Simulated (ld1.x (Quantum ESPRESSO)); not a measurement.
**Pseudopotential generation for Pt: PAW, PBE**

Do these settings give a usable potential? It is generated, then checked for transferability, scattering, ghosts and hardness.

Program: ld1.x (Quantum ESPRESSO) 7.5. Reference atom: PBE, scalar-relativistic, spherical and spin-unpolarised. All values are calculated.

## 1. Starting point

Typed settings, in words:

```
element                 : platinum (Pt, Z = 78)
type                    : PAW
frozen core             : [Kr] 4d10 4f14
valence charge          : 18
reference configuration : 5s2 5p6 5d9 6s1 6p0
partial waves           : 5s (bound): rcut 1.50, rcutus 1.70 bohr; 6s (bound): rcut 1.50, rcutus 1.70 bohr; 5p (bound): rcut 1.45, rcutus 1.65 bohr; 6p (bound, empty): rcut 1.45, rcutus 1.65 bohr; 5d (bound): rcut 1.90, rcutus 2.00 bohr; 5d channel at 1.4 Ry: rcut 1.90, rcutus 2.00 bohr
local potential         : all-electron potential smoothed inside 1.35 bohr (lloc = -2)
core correction         : not asked for
augmentation charge     : BESSEL, radius 1.30 bohr
```

An earlier all-electron run gives the scale for the radii.

All-electron outer shells of the reference configuration (PBE, scalar-relativistic, ld1.x):

```tsv
shell	level (eV)	outermost node (bohr)	outermost maximum (bohr)
4d	-306.83	0.20	0.42
5s	-101.82	0.49	0.87
4f	-70.08	–	0.38
5p	-56.02	0.53	0.98
5d	-6.14	0.57	1.26
6s	-5.66	1.14	2.38
6p	-0.84	1.36	3.69
```

## 2. Generation

Input file Pt.in:

```
 &input
   title='Pt', zed=78., rel=1, dft='PBE', iswitch=3,
   config='[Xe] 4f14 5d9 6s1 6p0',
   nld=3, rlderiv=2.20, eminld=-9.0, emaxld=5.0, deld=0.04
 /
 &inputp
   pseudotype=3, lpaw=.true., tm=.true., lloc=-2, rcloc=1.35,
   nlcc=.false.,
   which_augfun='BESSEL', rmatch_augfun=1.30,
   file_pseudopw='Pt.UPF', file_wfcaegen='ae.wfc', file_wfcncgen='nc.wfc', file_beta='beta', file_chi='chi', file_wfcusgen='us.wfc'
 /
6
5S  1  0   2.00   0.00  1.50  1.70  0.0
6S  2  0   1.00   0.00  1.50  1.70  0.0
5P  2  1   6.00   0.00  1.45  1.65  0.0
6P  3  1   0.00   0.00  1.45  1.65  0.0
5D  3  2   9.00   0.00  1.90  2.00  0.0
5D  3  2   0.00   1.40  1.90  2.00  0.0
 &test
   configts(1)='5s2 5p6 5d9 6s1 6p0'
 /
```

Launch:

```
ld1.x < Pt.in > Pt.out
```

The output, Pt.out (without the banner and most projector matrices):

```text
     Program LD1 v.7.5
     --------------------------- All-electron run ----------------------------

     Pt
     scalar relativistic calculation

     atomic number is 78.00
     dft =PBE   lsd =0 sic =0 latt =0  beta=0.20 tr2=1.0E-14
     Exchange-correlation= PBE
                           (   1   4   3   4   0   0   0)
     mesh =1277 r(mesh) =  98.81913 a.u. xmin = -7.00 dx = 0.01250
     1 Ry =  13.60569312 eV, c = 137.03599908

     n l     nl                  e(Ry)          e(Ha)          e(eV)
     1 0     1S 1( 2.00)     -5765.1789     -2882.5894    -78439.2542
     2 0     2S 1( 2.00)     -1012.7710      -506.3855    -13779.4512
     2 1     2P 1( 6.00)      -877.5779      -438.7889    -11940.0552
     3 0     3S 1( 2.00)      -237.8928      -118.9464     -3236.6959
     3 1     3P 1( 6.00)      -198.5305       -99.2653     -2701.1453
     4 0     4S 1( 2.00)       -51.1201       -25.5601      -695.5248
     4 1     4P 1( 6.00)       -38.2145       -19.1072      -519.9347
     3 2     3D 1(10.00)      -155.8883       -77.9441     -2120.9682
     5 0     5S 1( 2.00)        -7.4835        -3.7418      -101.8186
     5 1     5P 1( 6.00)        -4.1173        -2.0586       -56.0182
     4 2     4D 1(10.00)       -22.5518       -11.2759      -306.8335
     4 3     4F 1(14.00)        -5.1506        -2.5753       -70.0775
     5 2     5D 1( 9.00)        -0.4514        -0.2257        -6.1410
     6 0     6S 1( 1.00)        -0.4159        -0.2080        -5.6590
     6 1     6P 1( 0.00)        -0.0618        -0.0309        -0.8404

     final scf error:  8.4E-15 reached in  33 iterations

     Etot =  -36827.040744 Ry,  -18413.520372 Ha, -501057.414987 eV

     Ekin =   41083.472486 Ry,   20541.736243 Ha,  558969.119073 eV
     Encl =  -91527.342179 Ry,  -45763.671089 Ha,-1245292.930048 eV
     Eh   =   14325.193858 Ry,    7162.596929 Ha,  194904.191556 eV
     Exc  =    -708.364909 Ry,    -354.182454 Ha,   -9637.795568 eV

     normalization and overlap integrals

     s(1S/1S) =  1.000000  <r> =   0.0171  <r2> =    0.0004  r(max) =   0.0106
     s(2S/2S) =  1.000000  <r> =   0.0723  <r2> =    0.0062  r(max) =   0.0612
     s(2P/2P) =  1.000000  <r> =   0.0652  <r2> =    0.0052  r(max) =   0.0507
     s(3S/3S) =  1.000000  <r> =   0.1871  <r2> =    0.0400  r(max) =   0.1726
     s(3P/3P) =  1.000000  <r> =   0.1882  <r2> =    0.0411  r(max) =   0.1726
     s(4S/4S) =  1.000000  <r> =   0.4150  <r2> =    0.1944  r(max) =   0.3890
     s(4P/4P) =  1.000000  <r> =   0.4419  <r2> =    0.2219  r(max) =   0.4089
     s(3D/3D) =  1.000000  <r> =   0.1704  <r2> =    0.0340  r(max) =   0.1396
     s(5S/5S) =  1.000000  <r> =   0.9525  <r2> =    1.0184  r(max) =   0.8657
     s(5P/5P) =  1.000000  <r> =   1.1047  <r2> =    1.3824  r(max) =   0.9810
     s(4D/4D) =  1.000000  <r> =   0.4682  <r2> =    0.2534  r(max) =   0.4193
     s(4F/4F) =  1.000000  <r> =   0.5162  <r2> =    0.3247  r(max) =   0.3842
     s(5D/5D) =  1.000000  <r> =   1.6991  <r2> =    3.5189  r(max) =   1.2596
     s(6S/6S) =  1.000000  <r> =   2.9330  <r2> =    9.9362  r(max) =   2.3828
     s(6P/6P) =  1.000000  <r> =   5.0579  <r2> =   31.0052  r(max) =   3.6906

     ------------------------ End of All-electron run ------------------------

     --------------------- Generating PAW atomic setup --------------------

      Generating local potential from pseudized AE potential:
      Matching radius rcloc =   1.3500
      Enforcing V''(0)=0 (lloc=-2)

      Local pseudo, rcloc= 1.341 Estimated cut-off energy=    17.87 Ry

      Computing core charge for PAW:

       r > 0.75 : true rho core
       r < 0.75 : rho core = a sin(br)/r    a=  50.81  b=   3.55

      Integrated core pseudo-charge :  14.39
      Wfc-us  5S rcutus= 1.679  Estimated cut-off energy=    20.21 Ry
      Wfc-us  6S rcutus= 1.679  Estimated cut-off energy=    40.91 Ry
      Wfc-us  5P rcutus= 1.638  Estimated cut-off energy=    31.65 Ry
      Wfc-us  6P rcutus= 1.638  Estimated cut-off energy=    56.96 Ry
      Wfc-us  5D rcutus= 2.000  Estimated cut-off energy=    29.06 Ry
      Wfc-us  5D rcutus= 2.000  Estimated cut-off energy=    46.91 Ry

     Required augmentation: BESSEL   radius:    1.300000
     Suggested rho cutoff for augmentation:  58.06 Ry

     Estimated PAW energy = -916.359434 Ryd

     The PAW screened D coefficients
     5.56700     4.59281     0.00000     0.00000     0.00000     0.00000
     4.59281     2.28282     0.00000     0.00000     0.00000     0.00000
     0.00000     0.00000     0.68355     0.49672     0.00000     0.00000
     0.00000     0.00000     0.49672     0.07826     0.00000     0.00000
     0.00000     0.00000     0.00000     0.00000    -0.12382     0.10133
     0.00000     0.00000     0.00000     0.00000     0.10133    -0.00144

     The PAW descreened D coefficients (US)
     1.78144    -0.36967     0.00000     0.00000     0.00000     0.00000
    -0.36967    -1.19266     0.00000     0.00000     0.00000     0.00000
     0.00000     0.00000     0.69994    -0.51268     0.00000     0.00000
     0.00000     0.00000    -0.51268    -0.36183     0.00000     0.00000
     0.00000     0.00000     0.00000     0.00000     2.44400     1.03598
     0.00000     0.00000     0.00000     0.00000     1.03598    -0.15796

     ------------------- End of pseudopotential generation -------------------

     [... the all-electron block is printed once more ...]


     Computing logarithmic derivative in   2.19693
     Computing logarithmic derivative in   2.19693
     Computing the partial wave expansion
     R is outside the sphere for l=    0 j= 0.00
     R is outside the sphere for l=    0 j= 0.00
     R is outside the sphere for l=    1 j= 0.00
     R is outside the sphere for l=    1 j= 0.00
     R is outside the sphere for l=    2 j= 0.00
     R is outside the sphere for l=    2 j= 0.00

     ---------------------- Testing the pseudopotential ----------------------

     Pt
     scalar relativistic calculation

     atomic number is 78.00   valence charge is 18.00
     dft = SLA  PW   PBX  PBC   lsd =0 sic =0 latt =0  beta=0.20 tr2=1.0E-14
     mesh =1277 r(mesh) =  98.81913 xmin = -7.00 dx = 0.01250

     n l     nl             e AE (Ry)        e PS (Ry)    De AE-PS (Ry)
     1 0     5S   1( 2.00)       -7.48353       -7.48347       -0.00005
     2 1     5P   1( 6.00)       -4.11726       -4.11722       -0.00004
     3 2     5D   1( 9.00)       -0.45135       -0.45133       -0.00002
     2 0     6S   1( 1.00)       -0.41593       -0.41592       -0.00001
     3 1     6P   1( 0.00)       -0.06177       -0.06177       -0.00000

     eps = 5.4E-15  iter =  6

     Etot =  -36827.040744 Ry,  -18413.520372 Ha, -501057.414987 eV
     Etotps =  -916.359365 Ry,    -458.179682 Ha,  -12467.704310 eV

     Ekin =     412.182462 Ry,     206.091231 Ha,    5608.028094 eV
     Encl =    -823.699029 Ry,    -411.849514 Ha,  -11206.996213 eV
     Ehrt =     203.522107 Ry,     101.761053 Ha,    2769.059329 eV
     Ecxc =    -708.364905 Ry,    -354.182453 Ha,   -9637.795520 eV

     ---------------------- End of pseudopotential test ----------------------
```

Wall time 6 s (1 thread, shared host). (Generation and the later configuration tests together.)

Partial waves on a coarse radial grid (AE all-electron, PS pseudo):

```tsv
r (bohr)	6s AE	6s PS
0.100	0.0718	0.2345
0.200	0.0244	0.4454
0.300	-0.1834	0.6124
0.400	-0.1322	0.7211
0.500	0.0474	0.7645
0.600	0.2077	0.7437
0.700	0.2918	0.6670
0.800	0.2978	0.5479
0.900	0.2449	0.4024
1.000	0.1552	0.2465
1.100	0.0473	0.0938
1.200	-0.0651	-0.0463
1.300	-0.1733	-0.1686
1.400	-0.2722	-0.2726
1.500	-0.3592	-0.3600
1.600	-0.4333	-0.4335
1.700	-0.4949	-0.4949
1.800	-0.5445	-0.5445
1.900	-0.5833	-0.5833
2.000	-0.6125	-0.6125
2.100	-0.6331	-0.6331
2.200	-0.6464	-0.6464
2.300	-0.6534	-0.6534
2.400	-0.6549	-0.6549
2.500	-0.6519	-0.6519
2.600	-0.6452	-0.6452
```

(Continued in part 2 of 2.)
